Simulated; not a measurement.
**CdTe: band edges up the ladder**

Aim: the gap, band edges and levels at named points of CdTe.

Program: an electronic-structure code. Level of theory: DFT PBEsol, scalar-relativistic, plane waves, PAW. These are calculated values, not measurements.

That is the level of the relaxation; later steps name their own.

1 further run of the same task is left out (set aside as unsound or not needed).

## Step 1: The starting structure

The structure is hexagonal, space group P6_3mc (No. 186). The conventional cell has a = 4.583 Å, b = 4.583 Å, c = 7.516 Å, α = 90.00°, β = 90.00°, γ = 120.00°. Cd (site symmetry 3m) is surrounded by 4 Te at 2.81 Å. Te (site symmetry 3m) is surrounded by 4 Cd at 2.81 Å.

Structure file:

```xyz
4
Lattice="4.5827 0.0000 0.0000 -2.2913 3.9687 0.0000 0.0000 0.0000 7.5164" Properties=species:S:1:pos:R:3 pbc="T T T"
Cd    0.0000    2.6458    0.0398
Cd    2.2913    1.3229    3.7980
Te    0.0000    2.6458    2.8540
Te    2.2913    1.3229    6.6122
```

It is the result of an earlier relaxation at this level (volume 34.18 Å³/atom; gap on the mesh: 0.69 eV).

## Step 2: Band edges over the whole zone

Input file input.yaml:

```yaml
crystal:
  lattice:
    - [4.5826748388, 2.9e-09, 0.0]
    - [-2.2913374219, 3.9687128263, 0.0]
    - [0.0, 0.0, 7.5163732191]
  atoms:
    - { symbol: Cd, position: [0.3333333333, 0.6666666667, 0.0052996897] }
    - { symbol: Cd, position: [0.6666666667, 0.3333333333, 0.5052996897] }
    - { symbol: Te, position: [0.3333333333, 0.6666666667, 0.3797003103] }
    - { symbol: Te, position: [0.6666666667, 0.3333333333, 0.8797003103] }
basis:
  ecutwfc: 420
kpoints:
  mp_grid: { grid: [9, 9, 4] }
  band_path: { path: [VBM, CBM], npoints: 2 }
hamiltonian:
  xc: pbesol
scf:
  occupations: { method: gaussian, width: 0.02 }
output:
  forces: true
  stress: true
  eigenvalues: true
```

On the command line:

```console
dft run input.yaml --threads 4 --pin off --max-ram 10240MiB --backend cpu --events-out ev --progress --plain --runs-dir out
```

Output:

```text
Warning: RAYON_NUM_THREADS=4 ignored (pool sized by the plan → 4); use --threads N
Engine: dft, x86_64-unknown-linux-gnu
Pseudopotentials: kind: paw
Pseudopotential: Cd, paw, valence charge 20, recommended cutoff 420 eV (normal), Cd.paw
Pseudopotential: Te, paw, valence charge 16, recommended cutoff 420 eV (normal), Te.paw
Functional definition: PBEsol
  exchange = pbesol_x
  correlation = pbesol_c
Crystal: 4 atoms, lattice volume = 136.703 Å³
Basis set: ecut = 420 eV, 2707 PW (Γ), exchange–correlation on 64×64×108 points (8 copies of the dense FFT grid, shifted against one another)
Bands: 44, of which v1, the nominal top of the filled ones, is band 36 counted from 1 (35 counted from 0)
Symmetry: 12 space group operations
Space group: P63mc (ITA 186), of the structure as read, at distance tolerance 5.2e-5 Å
k-points: 36 of 324 (time reversal used)
Non-local potential: Cd, projectors of the file, l = 0: 3, l = 1: 2, l = 2: 2, l = 3: 1
Non-local potential: Te, projectors of the file, l = 0: 2, l = 1: 2, l = 2: 2, l = 3: 2
PAW form: soft (Blöchl's): semilocal exchange-correlation on the pseudo side does not see the compensation charge
PAW frozen core: Cd, regenerated for the run's functional, and the local potential with it (the file was generated under x = pbe(κ = 0.804, μ = 0.2195149727645171), c = pbe(β = 0.06672455060314922))
PAW frozen core: Te, regenerated for the run's functional, and the local potential with it (the file was generated under x = pbe(κ = 0.804, μ = 0.2195149727645171), c = pbe(β = 0.06672455060314922))
PAW one-centre angular grid: Cd, 590 points (default); XC on 64 Gauss nodes
PAW one-centre angular grid: Te, 590 points (default); XC on 64 Gauss nodes
Initial density: superposition of atomic densities (neutral atoms: chi_scale 0, normalization atom), corrected by the library's trained network
Initial wavefunctions: pseudopotential atomic-orbital guess
Functional: x = pbesol(κ = 0.804, μ = 0.12345679012345678), c = pbesol(β = 0.046)
SCF iter   1: F=—  HF=-30172.681594 eV  |F-HF|=—  |Δ(HF+E_count)|=         —  Δρ=3.73e-3  dr2=2.45e-2  ethr=1.77e-3  ⟨swp⟩=7.6  Hψ=6493  notcnv=0  defer=4
preconditioner: auto → Resta (q_TF=auto, 2.452 Å⁻¹)  ε∞=3.9  [insulator: Δε(μ)=0.659 eV  Ē_g=11.271 eV  σ=0.020 eV  W_gap=1.00  n_scr=34 (ndim 8)  ℏωp=19.1 eV  f_vac=0.190  D(μ)=0.00/eV (n_scr^D=0)  ε∞_Penn≈3.9]
SCF iter   2: F=—  HF=-30172.674804 eV  |F-HF|=—  |Δ(HF+E_count)|=   6.79e-3  Δρ=1.58e-3  dr2=6.03e-3  ethr=3.41e-5  ⟨swp⟩=2.4  Hψ=2735  notcnv=0  defer=96
SCF iter   3: F=—  HF=-30172.673902 eV  |F-HF|=—  |Δ(HF+E_count)|=   9.02e-4  Δρ=3.72e-4  dr2=3.40e-4  ethr=8.37e-6  ⟨swp⟩=2.0  Hψ=2328  notcnv=0  defer=96
SCF iter   4: F=—  HF=-30172.674062 eV  |F-HF|=—  |Δ(HF+E_count)|=   1.60e-4  Δρ=1.78e-4  dr2=7.56e-5  ethr=4.73e-7  ⟨swp⟩=2.0  Hψ=2486  notcnv=0  defer=96
SCF iter   5: F=—  HF=-30172.674108 eV  |F-HF|=—  |Δ(HF+E_count)|=   4.50e-5  Δρ=6.51e-5  dr2=1.08e-5  ethr=1.05e-7  ⟨swp⟩=2.0  Hψ=2136  notcnv=0  defer=96
SCF iter   6: F=—  HF=-30172.674125 eV  |F-HF|=—  |Δ(HF+E_count)|=   1.78e-5  Δρ=2.24e-5  dr2=7.90e-7  ethr=1.50e-8  ⟨swp⟩=2.0  Hψ=2136  notcnv=0  defer=96
SCF iter   7: F=-30172.674127 eV  HF=-30172.674127 eV  |F-HF|=5.54e-8  |Δ(HF+E_count)|=   1.38e-6  Δρ=6.73e-6  dr2=6.58e-8  ethr=1.39e-10  ⟨swp⟩=10.5  Hψ=7545  notcnv=0
SCF 1 converged in 7 iterations: F = -30172.674127 eV  dr2 = 6.58e-8
NSCF: frozen V_eff on 28 k-points
NSCF: frozen V_eff on 28 k-points
NSCF: frozen V_eff on 9 k-points
NSCF: frozen V_eff on 3 k-points
NSCF: frozen V_eff on 3 k-points
NSCF: frozen V_eff on 3 k-points
NSCF: frozen V_eff on 3 k-points
NSCF: frozen V_eff on 3 k-points
NSCF: frozen V_eff on 3 k-points
NSCF: frozen V_eff on 3 k-points
SCF converged after 7 iterations
Free energy (F): -30172.674127 eV
Harris-Foulkes:  -30172.674127 eV  (|F-HF|=5.54e-8)
Internal energy: -30172.674127 eV  (E = F + TS)
E sigma→0 (E₀):  -30172.674127 eV
Fermi energy:    7.622536 eV
--- Per-component energies (eV) ---
  E_band       = -1590.670754
  E_kinetic    = 1371.479162
  E_local      = -10885.943658  (includes V_loc(G=0)·N_el)
  E_nonlocal   = -542.375661
  E_hartree    = 5478.523356
  E_xc         = -597.169877
  E_vxc        = -649.832555  (∫ρ·V_xc dr)
  E_paw        = -17197.867958  (= ΣΔE_a)
  E_vpaw       = -1841.064574  (= ΣTr[D̂ρ^β])
  E_aug_tail   = -0.000305  (compensation charges beyond the density's cutoff)
  E_ewald      = -7800.752736
  E_core_change = 1.433550  (= ΣΔE_core)
  E_smearing   = -0.000000  (= −TS)
  E_closure    = -0.000000  (closes the sum)
  Σ components = -30172.674127   (vs F -30172.674127, Δ=0.00e0)
--- Forces (eV/Å), atoms counted from 1 ---
  atom   1  Cd     0.00000000    -0.00000000    -0.00016776
  atom   2  Cd     0.00000000     0.00000000    -0.00016776
  atom   3  Te    -0.00000000    -0.00000000     0.00017267
  atom   4  Te    -0.00000000     0.00000000     0.00017267
  max |Σ_I F_I| component: 9.82e-6 eV/Å
--- Stress (GPa, compression-positive) ---
       -0.000109       0.000000       0.000000
        0.000000      -0.000109       0.000000
        0.000000      -0.000000      -0.001715
  P = ⅓ Tr σ = -0.0006 GPa (-0.006 kbar)
--- Band table (eV; the first three rows and the last of 36) ---
  k-point 0: bands = ["-94.7160", "-94.7160", "-55.8090", "-55.8090", "-55.8090", "-55.8090", "-55.8086", "-55.8086", "-28.7105", "-28.7105", "-28.7088", "-28.7088", "-28.7087", "-28.7087", "-28.7010", "-28.7010", "-28.7007", "-28.7007", "-3.9336", "-3.5293", "-0.9701", "-0.9641", "-0.9641", "-0.9167", "-0.9167", "-0.7281", "-0.7281", "-0.6952", "-0.6952", "-0.3693", "2.8168", "6.4803", "6.4803", "7.2051", "7.2783", "7.2783", "7.9663", "8.8396", "11.7761", "11.7761", "11.9946", "12.9640", "12.9640", "14.4646"]
  k-point 1: bands = ["-94.7160", "-94.7160", "-55.8090", "-55.8090", "-55.8090", "-55.8090", "-55.8086", "-55.8086", "-28.7105", "-28.7105", "-28.7088", "-28.7088", "-28.7087", "-28.7087", "-28.7010", "-28.7010", "-28.7008", "-28.7008", "-3.8731", "-3.5859", "-0.9585", "-0.9585", "-0.9300", "-0.9250", "-0.9250", "-0.7222", "-0.7222", "-0.6989", "-0.6989", "-0.5338", "3.3152", "5.9707", "6.5842", "6.5842", "7.1458", "7.1458", "8.9557", "8.9646", "11.7610", "11.8916", "11.8916", "12.6988", "12.6988", "13.9031"]
  k-point 2: bands = ["-94.7160", "-94.7160", "-55.8090", "-55.8090", "-55.8090", "-55.8090", "-55.8086", "-55.8086", "-28.7105", "-28.7105", "-28.7087", "-28.7087", "-28.7087", "-28.7087", "-28.7009", "-28.7009", "-28.7009", "-28.7009", "-3.7277", "-3.7277", "-0.9431", "-0.9431", "-0.9431", "-0.9431", "-0.7864", "-0.7864", "-0.7095", "-0.7095", "-0.7095", "-0.7095", "4.4991", "4.4991", "6.8510", "6.8510", "6.8510", "6.8510", "9.2345", "9.2345", "12.2306", "12.2306", "12.2306", "12.2306", "12.4527", "12.4527"]
  k-point 35: bands = ["-94.7160", "-94.7160", "-55.8091", "-55.8091", "-55.8090", "-55.8090", "-55.8086", "-55.8086", "-28.7102", "-28.7102", "-28.7088", "-28.7088", "-28.7087", "-28.7087", "-28.7008", "-28.7008", "-28.7007", "-28.7007", "-3.4309", "-3.4309", "-0.8666", "-0.8666", "-0.8621", "-0.8621", "-0.7293", "-0.7293", "-0.7256", "-0.7256", "-0.2192", "-0.2192", "2.9771", "2.9771", "4.7797", "4.7797", "6.1043", "6.1043", "10.1129", "10.1129", "12.2229", "12.2229", "12.8392", "12.8392", "14.6275", "14.6275"]
```

Run time: 27 s. Hardware: 4 threads of Intel Xeon at 2.50GHz (Skylake/Cascade Lake), shared host; peak memory 0.54 GiB.

## Step 3: Levels with PBEsol on the hybrid's mesh

input.yaml: that of step 2 with these lines changed.

```diff
@@ -13,4 +13,12 @@
 kpoints:
-  mp_grid: { grid: [9, 9, 4] }
-  band_path: { path: [VBM, CBM], npoints: 2 }
+  mp_grid: { grid: [6, 6, 2] }
+  band_path:
+    path:
+      - [0.0, 0.0, 0.0]
+      - [0.5, 0.0, 0.0]
+      - [0.3333333333, 0.3333333333, 0.0]
+      - [0.0, 0.0, 0.5]
+      - [0.5, 0.0, 0.5]
+      - [0.3333333333, 0.3333333333, 0.5]
+    npoints: 1
 hamiltonian:
@@ -19,2 +27,3 @@
   occupations: { method: gaussian, width: 0.02 }
+  n_extra_bands: 5
 output:
```

On the command line:

```console
dft run input.yaml --threads 4 --pin off --max-ram 10240MiB --backend cpu --events-out ev --progress --plain --runs-dir out
```

Output:

```text
Warning: RAYON_NUM_THREADS=4 ignored (pool sized by the plan → 4); use --threads N
scf.n_extra_bands = 5 over 36 filled bands (N_el = 72.0): the run solves 41 bands
[... 7 set-up lines as earlier in the session ...]
Crystal: 4 atoms, lattice volume = 136.703 Å³
Basis set: ecut = 420 eV, 2707 PW (Γ), exchange–correlation on 64×64×108 points (8 copies of the dense FFT grid, shifted against one another)
Bands: 41, of which v1, the nominal top of the filled ones, is band 36 counted from 1 (35 counted from 0)
[... 2 set-up lines as earlier in the session ...]
k-points: 14 of 72
[... 10 set-up lines as earlier in the session ...]
SCF iter   1: F=—  HF=-30172.676969 eV  |F-HF|=—  |Δ(HF+E_count)|=         —  Δρ=3.72e-3  dr2=2.46e-2  ethr=1.77e-3  ⟨swp⟩=7.6  Hψ=2220  notcnv=0
preconditioner: auto → Resta (q_TF=auto, 2.452 Å⁻¹)  ε∞=4.4  [insulator: Δε(μ)=0.659 eV  Ē_g=10.325 eV  σ=0.020 eV  W_gap=1.00  n_scr=34 (ndim 8)  ℏωp=19.1 eV  f_vac=0.190  D(μ)=0.00/eV (n_scr^D=0)  ε∞_Penn≈4.4]
SCF iter   2: F=—  HF=-30172.670391 eV  |F-HF|=—  |Δ(HF+E_count)|=   6.58e-3  Δρ=1.60e-3  dr2=6.14e-3  ethr=3.42e-5  ⟨swp⟩=2.2  Hψ=995  notcnv=0  defer=14
SCF iter   3: F=—  HF=-30172.669426 eV  |F-HF|=—  |Δ(HF+E_count)|=   9.65e-4  Δρ=3.76e-4  dr2=3.76e-4  ethr=8.53e-6  ⟨swp⟩=2.0  Hψ=868  notcnv=0  defer=14
SCF iter   4: F=—  HF=-30172.669596 eV  |F-HF|=—  |Δ(HF+E_count)|=   1.70e-4  Δρ=1.71e-4  dr2=7.48e-5  ethr=5.22e-7  ⟨swp⟩=2.0  Hψ=952  notcnv=0  defer=14
SCF iter   5: F=—  HF=-30172.669637 eV  |F-HF|=—  |Δ(HF+E_count)|=   4.12e-5  Δρ=6.80e-5  dr2=1.17e-5  ethr=1.04e-7  ⟨swp⟩=2.0  Hψ=812  notcnv=0  defer=14
SCF iter   6: F=—  HF=-30172.669655 eV  |F-HF|=—  |Δ(HF+E_count)|=   1.87e-5  Δρ=2.52e-5  dr2=9.31e-7  ethr=1.63e-8  ⟨swp⟩=2.0  Hψ=812  notcnv=0  defer=14
SCF iter   7: F=-30172.669657 eV  HF=-30172.669657 eV  |F-HF|=8.64e-8  |Δ(HF+E_count)|=   1.52e-6  Δρ=7.63e-6  dr2=8.29e-8  ethr=1.39e-10  ⟨swp⟩=8.4  Hψ=2733  notcnv=0
SCF 1 converged in 7 iterations: F = -30172.669657 eV  dr2 = 8.29e-8
NSCF: frozen V_eff on 6 k-points
SCF converged after 7 iterations
Free energy (F): -30172.669657 eV
Harris-Foulkes:  -30172.669657 eV  (|F-HF|=8.64e-8)
Internal energy: -30172.669657 eV  (E = F + TS)
E sigma→0 (E₀):  -30172.669657 eV
Fermi energy:    7.622782 eV
--- Per-component energies (eV) ---
  E_band       = -1590.680486
  E_kinetic    = 1371.466541
  E_local      = -10885.925471  (includes V_loc(G=0)·N_el)
  E_nonlocal   = -542.359000
  E_hartree    = 5478.517987
  E_xc         = -597.156211
  E_vxc        = -649.816792  (∫ρ·V_xc dr)
  E_paw        = -17197.894011  (= ΣΔE_a)
  E_vpaw       = -1841.104405  (= ΣTr[D̂ρ^β])
  E_aug_tail   = -0.000305  (compensation charges beyond the density's cutoff)
  E_ewald      = -7800.752736
  E_core_change = 1.433550  (= ΣΔE_core)
  E_smearing   = -0.000000  (= −TS)
  E_closure    = 0.000000  (closes the sum)
  Σ components = -30172.669657   (vs F -30172.669657, Δ=0.00e0)
--- Forces (eV/Å), atoms counted from 1 ---
  atom   1  Cd     0.00000000    -0.00000000     0.00433918
  atom   2  Cd    -0.00000000     0.00000000     0.00433918
  atom   3  Te     0.00000000    -0.00000000    -0.00434023
  atom   4  Te    -0.00000000     0.00000000    -0.00434023
  max |Σ_I F_I| component: 2.10e-6 eV/Å
--- Stress (GPa, compression-positive) ---
        0.002377       0.000000       0.000000
        0.000000       0.002377      -0.000000
       -0.000000       0.000000      -0.079785
  P = ⅓ Tr σ = -0.0250 GPa (-0.250 kbar)
--- Band table (eV; the first three rows and the last of 14) ---
  k-point 0: bands = ["-94.7173", "-94.7173", "-55.8104", "-55.8104", "-55.8104", "-55.8104", "-55.8099", "-55.8099", "-28.7092", "-28.7092", "-28.7078", "-28.7078", "-28.7078", "-28.7078", "-28.7000", "-28.7000", "-28.6997", "-28.6997", "-3.9327", "-3.5286", "-0.9710", "-0.9653", "-0.9653", "-0.9179", "-0.9179", "-0.7294", "-0.7294", "-0.6965", "-0.6965", "-0.3703", "2.8182", "6.4806", "6.4806", "7.2067", "7.2785", "7.2785", "7.9666", "8.8392", "11.7760", "11.7760", "11.9949"]
  k-point 1: bands = ["-94.7173", "-94.7173", "-55.8104", "-55.8104", "-55.8104", "-55.8104", "-55.8099", "-55.8099", "-28.7092", "-28.7092", "-28.7078", "-28.7078", "-28.7078", "-28.7078", "-28.6999", "-28.6999", "-28.6999", "-28.6999", "-3.7269", "-3.7269", "-0.9443", "-0.9443", "-0.9443", "-0.9443", "-0.7873", "-0.7873", "-0.7107", "-0.7107", "-0.7107", "-0.7107", "4.5004", "4.5004", "6.8513", "6.8513", "6.8513", "6.8513", "9.2342", "9.2342", "12.2304", "12.2304", "12.2304"]
  k-point 2: bands = ["-94.7173", "-94.7173", "-55.8104", "-55.8104", "-55.8104", "-55.8104", "-55.8099", "-55.8099", "-28.7092", "-28.7091", "-28.7079", "-28.7078", "-28.7077", "-28.7077", "-28.7000", "-28.7000", "-28.6997", "-28.6996", "-3.8420", "-3.4893", "-0.9531", "-0.9470", "-0.9057", "-0.8928", "-0.8888", "-0.7388", "-0.7293", "-0.7092", "-0.6930", "-0.3159", "2.9483", "5.3812", "5.8055", "6.1516", "6.9813", "7.0700", "9.1699", "9.7626", "11.4040", "12.1295", "12.1904"]
  k-point 13: bands = ["-94.7173", "-94.7173", "-55.8104", "-55.8104", "-55.8104", "-55.8104", "-55.8099", "-55.8099", "-28.7089", "-28.7089", "-28.7078", "-28.7078", "-28.7077", "-28.7077", "-28.6997", "-28.6997", "-28.6997", "-28.6997", "-3.4301", "-3.4301", "-0.8677", "-0.8677", "-0.8633", "-0.8633", "-0.7305", "-0.7305", "-0.7268", "-0.7268", "-0.2201", "-0.2201", "2.9771", "2.9771", "4.7799", "4.7799", "6.1055", "6.1055", "10.1136", "10.1136", "12.2237", "12.2237", "12.8389"]
```

It took 8.6 s on 4 threads of Intel Xeon at 2.50GHz (Skylake/Cascade Lake), shared host; peak memory 0.46 GiB.

Levels at named points, in eV from the top of the last band filled by count:

| point | band 34 | band 35 | band 36 | band 37 | band 38 | band 39 |
| --- | --- | --- | --- | --- | --- | --- |
| Γ | -0.07 | 0.00 | 0.00 | 0.69 | 1.56 | 4.50 |
| M | -1.87 | -1.44 | -0.79 | 2.38 | 2.61 | 4.02 |
| K | -1.97 | -1.97 | -1.78 | 3.25 | 4.13 | 4.13 |
| A | -0.43 | -0.43 | -0.43 | 1.96 | 1.96 | 4.95 |
| L | -1.44 | -1.39 | -1.39 | 2.19 | 2.19 | 3.75 |
| H | -2.50 | -1.17 | -1.17 | 2.84 | 2.84 | 4.95 |

(Part 1 of 2 ends here.)
